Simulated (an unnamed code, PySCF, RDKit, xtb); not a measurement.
# Isomers of CH5MoNS2, a sample narrowed down, part 2 of 2

Which of a sample of isomers of CH5MoNS2 is the most stable in the gas at 298.15 K, and what are its properties? The sample is small against all isomers, and the most stable one of this formula need not be in it. One structure proposed beforehand is put among the starts (marked given), to see whether the search confirms or beats it.

xtb, the unnamed code and PySCF; isolated molecules.

## Step 11: c445 at CCSD(T)/def2-SVP

The input, input.yaml:

```yaml
crystal:
  periodic: [false, false, false]
  atoms:
    - {symbol: C, position_ang: [1.545535, 0.033181, 0.801605]}
    - {symbol: Mo, position_ang: [0.366567, 0.557303, -0.573549]}
    - {symbol: "N", position_ang: [-1.416166, -0.564612, -0.022257]}
    - {symbol: S, position_ang: [0.975622, -0.233615, -2.451209]}
    - {symbol: S, position_ang: [-0.173029, 2.605640, -0.385018]}
    - {symbol: H, position_ang: [-1.738810, -0.304892, 0.910793]}
    - {symbol: H, position_ang: [-1.229105, -1.568132, -0.011720]}
    - {symbol: H, position_ang: [-2.183779, -0.397297, -0.675498]}
    - {symbol: H, position_ang: [1.680696, 0.621075, 1.721917]}
    - {symbol: H, position_ang: [2.255568, -0.799749, 0.687836]}
basis:
  gaussian:
    orbitals: def2-SVP
correlation:
  method: ccsd_t
  frozen_orbitals: {H: 0, "N": 1, S: 5, C: 1, Mo: 0}
```

On the command line:

```
$ dft run input.yaml --threads 2 --pin off --max-ram 5220MiB --events-out events.jsonl --progress --plain --runs-dir runs
```

Standard output, cut to the lines that bear on the results:

```text
Warning: RAYON_NUM_THREADS=2 ignored (pool sized by the plan → 2); use --threads N
Functional definition: HF
  name "HF"
[...]
1197 factors; integrals over basis functions are off by at most 1.1e-3 eV
[...]
mean field -26054.64192454 eV, -957.4904302563 hartree, gradient 2.9e-6 eV, S^2 0.000000; 1 other end points of the search recorded, 0 dependent functions left out; unrestricted orbitals would lower it
12 core orbitals not correlated: weight in the atoms' cores, before any rotation towards them, 1.000 or more for the frozen orbitals, at most 0.000 for the correlated occupied ones
reference -26054.64192454 eV, -957.4904302563 hartree; 20, 20 occupied and 88, 88 virtual orbitals, 1197 factors
second order -28.46808522 eV of doubles, -0.00000000 eV of singles
cycle   1  -25.42703529 eV  change     3.0e0 eV  update   3.2e-1
[...]
cycle  12  -27.56415167 eV  change    1.5e-5 eV  update   3.5e-5
perturbative correction -1.65280273 eV, -0.0607393799 hartree
Total energy: -26083.85887894 eV, -958.5641335264 hartree
```

Wall time 29 s (2 threads of Arm Neoverse V2, shared host); peak memory 0.73 GiB.

For c917, c445 the log finds that unrestricted Hartree-Fock orbitals lie lower, a sign to watch the closed-shell reference there.

## Step 12: The ranking

Energies in kcal/mol from c917; G adds the thermal terms to the CCSD(T)/def2-SVP energy. The columns left of the relaxed level are at the tight-binding geometries.

```tsv
label	SMILES	spin	r2SCAN-D4/def2-SVP	PBE0-D4/def2-SVP	HF/def2-SVP	MP2/def2-SVP	CCSD(T)/def2-SVP	G	share at equilibrium	T1
c917	[CH3][Mo]([NH2])(=[S])=[S]	singlet	0.0	0.0	0.0	0.0	0.0	0.0	100.0 %	0.024
c445	[CH2][Mo]([NH3])([S])[S] ‡	singlet	21.0	18.5	12.4	17.7	14.4	13.8	< 0.1 %	0.026
c917t	[CH3][Mo]([NH2])(=[S])=[S]	triplet	52.0	41.8	12.7	80.0	48.7	47.8	< 0.1 %	0.038
```

‡ marks the bonded skeleton alone, with all bonds drawn single: no Lewis structure was assigned that passes a check against the bond lengths.

Lowest found: c917, `[CH3][Mo]([NH2])(=[S])=[S]`, a singlet. Bond lengths: C1–Mo2 2.095 Å, Mo2–N3 1.901 Å, Mo2–S4 2.106 Å, Mo2–S5 2.106 Å, C1–H6 1.102 Å, C1–H7 1.102 Å, C1–H8 1.100 Å, N3–H9 1.018 Å, N3–H10 1.018 Å. Some angles: C1–Mo2–N3 106.5°, C1–Mo2–S4 105.3°, C1–Mo2–S5 105.3°, N3–Mo2–S4 112.6°, N3–Mo2–S5 112.6°, S4–Mo2–S5 113.6°, Mo2–C1–H6 109.1°, Mo2–C1–H7 109.1°, Mo2–C1–H8 110.0°, Mo2–N3–H9 123.7°.

```xyz
10

C    -1.4274   -0.6284   -0.0566
Mo    0.3788    0.2955   -0.5786
N     1.6249   -0.1459    0.7873
S     0.9012   -0.5221   -2.4475
S    -0.0510    2.3556   -0.6489
H    -1.7598   -0.2446    0.9209
H    -1.2724   -1.7175    0.0004
H    -2.1944   -0.4086   -0.8144
H     1.8505    0.4700    1.5663
H     2.3041   -0.9007    0.7098
```

## Step 13: Density, orbitals and dipole (PBE0/def2-TZVPD)

The input, input.yaml:

```yaml
crystal:
  periodic: [false, false, false]
  atoms:
    - {symbol: C, position_ang: [-1.427390, -0.628435, -0.056592]}
    - {symbol: Mo, position_ang: [0.378808, 0.295482, -0.578635]}
    - {symbol: N, position_ang: [1.624901, -0.145884, 0.787326]}
    - {symbol: S, position_ang: [0.901246, -0.522051, -2.447506]}
    - {symbol: S, position_ang: [-0.051049, 2.355645, -0.648933]}
    - {symbol: H, position_ang: [-1.759799, -0.244559, 0.920895]}
    - {symbol: H, position_ang: [-1.272414, -1.717502, 0.000409]}
    - {symbol: H, position_ang: [-2.194438, -0.408640, -0.814437]}
    - {symbol: H, position_ang: [1.850482, 0.470041, 1.566310]}
    - {symbol: H, position_ang: [2.304058, -0.900727, 0.709751]}
basis:
  gaussian: {orbitals: def2-TZVPD}
hamiltonian: {xc: {name: PBE0}}
output: {forces: true, orbitals: {seedname: orbitals}}
```

On the command line:

```
$ dft run input.yaml --threads 2 --pin off --max-ram 5220MiB --events-out events.jsonl --progress --plain --runs-dir runs
```

Standard output, cut to the lines that bear on the results:

```text
Warning: RAYON_NUM_THREADS=2 ignored (pool sized by the plan → 2); use --threads N
[... 2 set-up lines as earlier in the session ...]
[...]
1616 factors; their error is unknown
[...]
mean field -26129.54571736 eV, -960.2430938707 hartree, gradient 1.1e-5 eV, S^2 0.000000; 0 other end points of the search recorded, 0 dependent functions left out
[...]
reference -26129.54576991 eV, -960.2430958020 hartree; 32, 32 occupied and 219, 219 virtual orbitals, 1616 factors
Total energy: -26129.54576991 eV, -960.2430958020 hartree
Atom 0 at    -1.427390    -0.628435    -0.056592 Å, force    -0.275777    -0.139452     0.077125 eV/Å
Atom 1 at     0.378808     0.295482    -0.578635 Å, force    -0.026529     0.117483    -0.201817 eV/Å
Atom 2 at     1.624901    -0.145884     0.787326 Å, force     0.327823    -0.081933     0.305128 eV/Å
Atom 3 at     0.901246    -0.522051    -2.447506 Å, force    -0.022938     0.050375     0.105998 eV/Å
Atom 4 at    -0.051049     2.355645    -0.648933 Å, force     0.032018    -0.115288     0.002454 eV/Å
Atom 5 at    -1.759799    -0.244559     0.920895 Å, force     0.081363    -0.101075    -0.244616 eV/Å
Atom 6 at    -1.272414    -1.717502     0.000409 Å, force    -0.042551     0.273339    -0.010620 eV/Å
Atom 7 at    -2.194438    -0.408640    -0.814437 Å, force     0.195321    -0.058907     0.197650 eV/Å
Atom 8 at     1.850482     0.470041     1.566310 Å, force    -0.069358    -0.168801    -0.238376 eV/Å
Atom 9 at     2.304058    -0.900727     0.709751 Å, force    -0.199371     0.224258     0.007074 eV/Å
Dipole moment:     0.211372    -0.328629     0.637742 e Å
```

Run time: 15 s. Hardware: 2 threads of Arm Neoverse V2, shared host; peak memory 0.88 GiB.

## Step 14: Electronic excitations (TD-PBE0/def2-SVPD)

An in-house driver calls PySCF's response routines at TD-PBE0/def2-SVPD; it has no typed input.

Standard output:

```text
coarse grid: 43464 points
cycle   1  E = -959.7127128132  dE = -7.582e+00  |g| = 6.885e-01  |ddm| = 5.049e+00
cycle   2  E = -959.3486317951  dE =  3.641e-01  |g| = 1.331e+00  |ddm| = 2.340e+00
cycle   3  E = -959.6897117080  dE = -3.411e-01  |g| = 8.341e-01  |ddm| = 1.943e+00
cycle   4  E = -959.8517427700  dE = -1.620e-01  |g| = 6.135e-02  |ddm| = 7.004e-01
cycle   5  E = -959.8521466972  dE = -4.039e-04  |g| = 5.111e-02  |ddm| = 1.432e-01
cycle   6  E = -959.8528568156  dE = -7.101e-04  |g| = 1.251e-02  |ddm| = 7.428e-02
cycle   7  E = -959.8528881405  dE = -3.132e-05  |g| = 4.148e-03  |ddm| = 1.715e-02
cycle   8  E = -959.8528919536  dE = -3.813e-06  |g| = 1.705e-03  |ddm| = 4.482e-03
final grid: 86960 points
cycle   9  E = -959.8529152286  dE =  7.971e-06  |g| = 5.999e-03  |ddm| = 8.819e-03
cycle  10  E = -959.8527825187  dE =  1.327e-04  |g| = 2.407e-02  |ddm| = 2.689e-02
cycle  11  E = -959.8529235513  dE = -1.410e-04  |g| = 1.274e-03  |ddm| = 2.198e-02
cycle  12  E = -959.8529239523  dE = -4.010e-07  |g| = 1.351e-04  |ddm| = 1.382e-03
cycle  13  E = -959.8529239563  dE = -3.976e-09  |g| = 2.701e-05  |ddm| = 2.057e-04
cycle  14  E = -959.8529239565  dE = -2.046e-10  |g| = 8.627e-06  |ddm| = 4.711e-05
converged SCF energy = -959.8529239565

Static polarisability (au): isotropic 109.332, principal 94.973 102.875 130.147

Singlet excitations
state   eV       nm        f      main configurations
  1   2.6935    460.3   0.00100   H->L 0.99
  2   3.1740    390.6   0.00405   H->L+1 0.82, H-1->L 0.17
  3   3.6904    336.0   0.00377   H-1->L+1 0.98
  4   3.7307    332.3   0.00032   H-2->L 0.96
  5   3.8656    320.7   0.03038   H-1->L 0.67, H->L+3 0.12, H->L+1 0.10
  6   4.0626    305.2   0.00173   H->L+2 0.80, H-3->L 0.13
  7   4.2046    294.9   0.00870   H-2->L+1 0.71, H->L+2 0.13, H-3->L 0.10
  8   4.2976    288.5   0.00127   H-3->L+1 0.85

Triplet excitations (Tamm-Dancoff, eV): 2.3899 2.6852 2.8816
```

The roots found:

```tsv
excited state	energy (eV)	strength
1	2.693	0.0010
2	3.174	0.0040
3	3.690	0.0038
4	3.731	0.0003
5	3.866	0.0304
6	4.063	0.0017
7	4.205	0.0087
8	4.298	0.0013
```

## Step 15: The cation at the same geometry (PBE0/def2-TZVPD)

input.yaml: that of step 13 with these lines changed.

```diff
@@ -14,4 +14,9 @@
 basis:
-  gaussian: {orbitals: def2-TZVPD}
-hamiltonian: {xc: {name: PBE0}}
-output: {forces: true, orbitals: {seedname: orbitals}}
+  gaussian:
+    orbitals: def2-TZVPD
+total_charge: 1
+magnetization:
+  spin_polarized: true
+  initial_magnetization: 1
+hamiltonian:
+  xc: pbe0
```

On the command line:

```
$ dft run input.yaml --threads 2 --pin off --max-ram 5220MiB --events-out events.jsonl --progress --plain --runs-dir runs
```

Standard output:

```text
Warning: RAYON_NUM_THREADS=2 ignored (pool sized by the plan → 2); use --threads N
[... 2 set-up lines as earlier in the session ...]
  parameter a = 0.25
  parameter kappa = 0.804
  parameter beta = 0.06672455060314922
  exchange = (1 - a)*pbe_x(kappa = kappa, mu = beta*pi^2/3) + a*exact_x
  correlation = pbe_c(beta = beta)
1616 factors; their error is unknown
mean field evaluation 1: about -26095.8540 eV, gradient 7.5e1 eV
mean field evaluation 2: about -25976.1900 eV, gradient 1.5e2 eV
mean field evaluation 4: about -26115.2887 eV, gradient 3.5e1 eV
mean field evaluation 8: about -26120.5486 eV, gradient 3.3e-1 eV
mean field evaluation 16: about -26120.6635 eV, gradient 2.8e-2 eV
mean field evaluation 32: about -26120.6636 eV, gradient 1.1e-4 eV
mean field -26120.66355085 eV, -959.9166802721 hartree, gradient 2.1e-5 eV, S^2 0.803610; 4 other end points of the search recorded, 0 dependent functions left out
reference -26120.66359089 eV, -959.9166817436 hartree; 32, 31 occupied and 219, 220 virtual orbitals, 1616 factors
Total energy: -26120.66359089 eV, -959.9166817436 hartree
```

It took 38 s on 2 threads of Arm Neoverse V2, shared host; peak memory 1.1 GiB.

Difference from the parent: 8.88 eV.

## Step 16: The anion at the same geometry (PBE0/def2-TZVPD)

input.yaml: that of step 15 with these lines changed.

```diff
@@ -5,3 +5,3 @@
     - {symbol: Mo, position_ang: [0.378808, 0.295482, -0.578635]}
-    - {symbol: N, position_ang: [1.624901, -0.145884, 0.787326]}
+    - {symbol: "N", position_ang: [1.624901, -0.145884, 0.787326]}
     - {symbol: S, position_ang: [0.901246, -0.522051, -2.447506]}
@@ -14,9 +14,6 @@
 basis:
-  gaussian:
-    orbitals: def2-TZVPD
-total_charge: 1
-magnetization:
-  spin_polarized: true
-  initial_magnetization: 1
-hamiltonian:
-  xc: pbe0
+  gaussian: {orbitals: def2-TZVPD}
+hamiltonian: {xc: pbe0}
+scf: {lower_state_search: "off"}
+magnetization: {spin_polarized: true, initial_magnetization: 1}
+total_charge: -1
```

On the command line:

```
$ dft run input.yaml --threads 2 --pin off --max-ram 5220MiB --events-out events.jsonl --progress --plain --runs-dir runs
```

Standard output, cut to the lines that bear on the results:

```text
Warning: RAYON_NUM_THREADS=2 ignored (pool sized by the plan → 2); use --threads N
[... 2 set-up lines as earlier in the session ...]
[...]
1616 factors; their error is unknown
[...]
mean field -26130.86893233 eV, -960.2917211239 hartree, gradient 7.6e-6 eV, S^2 0.757563; 0 other end points of the search recorded, 0 dependent functions left out
reference -26130.86898621 eV, -960.2917231042 hartree; 33, 32 occupied and 218, 219 virtual orbitals, 1616 factors
Total energy: -26130.86898621 eV, -960.2917231042 hartree
Checks for a lower state left out: stability, starts, cluster_reference, orbital_swaps, neighbouring_geometries, increment
```

Wall time 17 s (2 threads of Arm Neoverse V2, shared host); peak memory 0.94 GiB.

Parent less the species with the added electron: 1.32 eV.

## Step 17: The triplet at the same geometry (PBE0/def2-TZVPD)

input.yaml: that of step 16 with these lines changed.

```diff
@@ -14,6 +14,8 @@
 basis:
-  gaussian: {orbitals: def2-TZVPD}
-hamiltonian: {xc: pbe0}
-scf: {lower_state_search: "off"}
-magnetization: {spin_polarized: true, initial_magnetization: 1}
-total_charge: -1
+  gaussian:
+    orbitals: def2-TZVPD
+magnetization:
+  spin_polarized: true
+  initial_magnetization: 2
+hamiltonian:
+  xc: {name: PBE0}
```

On the command line:

```
$ dft run input.yaml --threads 2 --pin off --max-ram 5220MiB --events-out events.jsonl --progress --plain --runs-dir runs
```

Standard output, cut to the lines that bear on the results:

```text
Warning: RAYON_NUM_THREADS=2 ignored (pool sized by the plan → 2); use --threads N
[... 7 set-up lines as earlier in the session ...]
1616 factors; their error is unknown
mean field evaluation 1: about -26112.3356 eV, gradient 5.8e1 eV
mean field evaluation 2: about -26037.8470 eV, gradient 1.2e2 eV
mean field evaluation 4: about -26125.4693 eV, gradient 1.7e1 eV
mean field evaluation 8: about -26126.8878 eV, gradient 3.3e-1 eV
mean field evaluation 16: about -26127.0031 eV, gradient 7.2e-3 eV
mean field evaluation 32: about -26127.3226 eV, gradient 2.8e-5 eV
mean field -26127.32255316 eV, -960.1613940933 hartree, gradient 3.9e-6 eV, S^2 2.037307; 6 other end points of the search recorded, 0 dependent functions left out
reference -26127.32261029 eV, -960.1613961927 hartree; 33, 31 occupied and 218, 220 virtual orbitals, 1616 factors
Total energy: -26127.32261029 eV, -960.1613961927 hartree
```

Wall time 78 s (2 threads of Arm Neoverse V2, shared host); peak memory 1.5 GiB.

It lies 2.22 eV above the singlet.

## Step 18: Results

What follows sums up all 2 parts.

```
                                           quantity                                                                  value
                             lowest structure found                                    [CH3][Mo]([NH2])(=[S])=[S], singlet
                                      next finalist         [CH2][Mo]([NH3])([S])[S] ‡, singlet, 13.8 kcal/mol higher in G
          share at equilibrium, among the finalists                                                                100.0 %
                                             funnel  8 starts, 3 minima at GFN2-xTB, 6 screening runs, 3 relaxed, 3 ranked
                    dipole moment (PBE0/def2-TZVPD)                                                                 3.59 D
                      HOMO energy (PBE0/def2-TZVPD)                                                               -7.13 eV
                      LUMO energy (PBE0/def2-TZVPD)                                                               -2.87 eV
                    HOMO–LUMO gap (PBE0/def2-TZVPD)                                                                4.26 eV
              lowest excitation (TD-PBE0/def2-SVPD)                                                    2.69 eV (f = 0.001)
       strongest of the states computed, same level                                                    3.87 eV (f = 0.030)
lowest triplet excitation, same level, Tamm-Dancoff                                                                2.39 eV
                         vertical ionisation energy                                                                8.88 eV
                         vertical electron affinity                                                                1.32 eV
                      vertical triplet less singlet                                                               +2.22 eV
```

**Reading.** `[CH3][Mo]([NH2])(=[S])=[S]` comes out lowest. Among the finalists first place is clear (13.8 kcal/mol); structures outside the list aren't covered. r2SCAN-D4/def2-SVP, PBE0-D4/def2-SVP, HF/def2-SVP and MP2/def2-SVP already put its bonding pattern lowest among the structures in one piece. A large T1 diagnostic among the finalists warns that one reference determinant may not suffice. It concerns: the winner; the finalist [CH2][Mo]([NH3])([S])[S] ‡ (singlet). Spin-orbit coupling, which matters for elements this heavy, is left out. The structure proposed beforehand is the winner. The search is not exhaustive (a finite list of starts, one conformer a finalist), so a lower isomer can't be ruled out. Only 1 drawn pattern was tried, so whole families of isomers are missing, and the result ranks this sample alone. The lowest isomer need not be the one that is made and kept in a bottle, which depends on barriers.

‡ marks the bonded skeleton alone, with all bonds drawn single: no Lewis structure was assigned that passes a check against the bond lengths.
